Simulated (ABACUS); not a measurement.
# CmAs under changes of volume

One of the cells (26.199 Å³/atom); the others are scaled copies at fixed shape and fractional positions:

```
Cm As
1.0
     0.00000    2.97004    2.97004
     2.97004    0.00000    2.97004
     2.97004    2.97004    0.00000
Cm As
1 1
Direct
  0.50000 0.50000 0.50000
  0.00000 0.00000 0.00000
```

```yaml
Program: ABACUS 3.10.1
Functional: PBE
Potentials_or_basis: PseudoDojo NC SR 0.4.1 PBE standard, unnamed-code NC actinides
Cutoff: 1619 eV
Density_cutoff: 6476 eV
Basis: plane waves
k_mesh: 8 × 8 × 8
Occupations: fermi-dirac, width 0.05 eV
Spin: collinear spin, ferromagnetic start
Starting_moments: "[7.0, 0.0] μB"
```

```csv
volume (Å³/atom),energy over the lowest point (meV/atom),pressure (GPa),moment (μB per cell)
24.658,?,?,?
25.172,7.53,2.6,6.96
25.685,1.50,1.1,6.97
26.199,0.00,-0.2,6.98
26.713,2.68,-1.5,6.98
27.227,9.19,-2.6,6.99
```

Problem. What does the run at 24.658 Å³/atom give?

Solution. Energy over the lowest point 18.61 meV/atom; pressure 4.2 GPa; moment 6.95 μB per cell.

Worked out: A Birch-Murnaghan fit of order 3 (a polynomial in V^(-2/3)) to the other rows has its minimum at 26.12 Å³/atom with B0 = V·E''(V) = 67 GPa and B' = 3.4. It gives 18.53 meV/atom at 24.658 Å³/atom, against the run's 18.61, and -dE/dV = 4.2 GPa, against 4.2. A straight line through the other rows of the moment, of slope 0.0136 μB per Å³/atom, extrapolates to 6.96 μB, against the run's 6.95.

Energies are extrapolated to zero smearing.

Caveats: the magnetic or orbital state may not be the lowest.

Cost: 6 timed runs behind this (PBE equation of state; inputs of 2 atoms) needed 80 s to 1.9 min of wall time each (median 1.7 min), on 4 MPI ranks of Intel Xeon Platinum 8488C (Sapphire Rapids). Launch command: `OMP_NUM_THREADS=1 mpirun -np 4 abacus > log`. The hosts were shared with other jobs, which can slow a run.
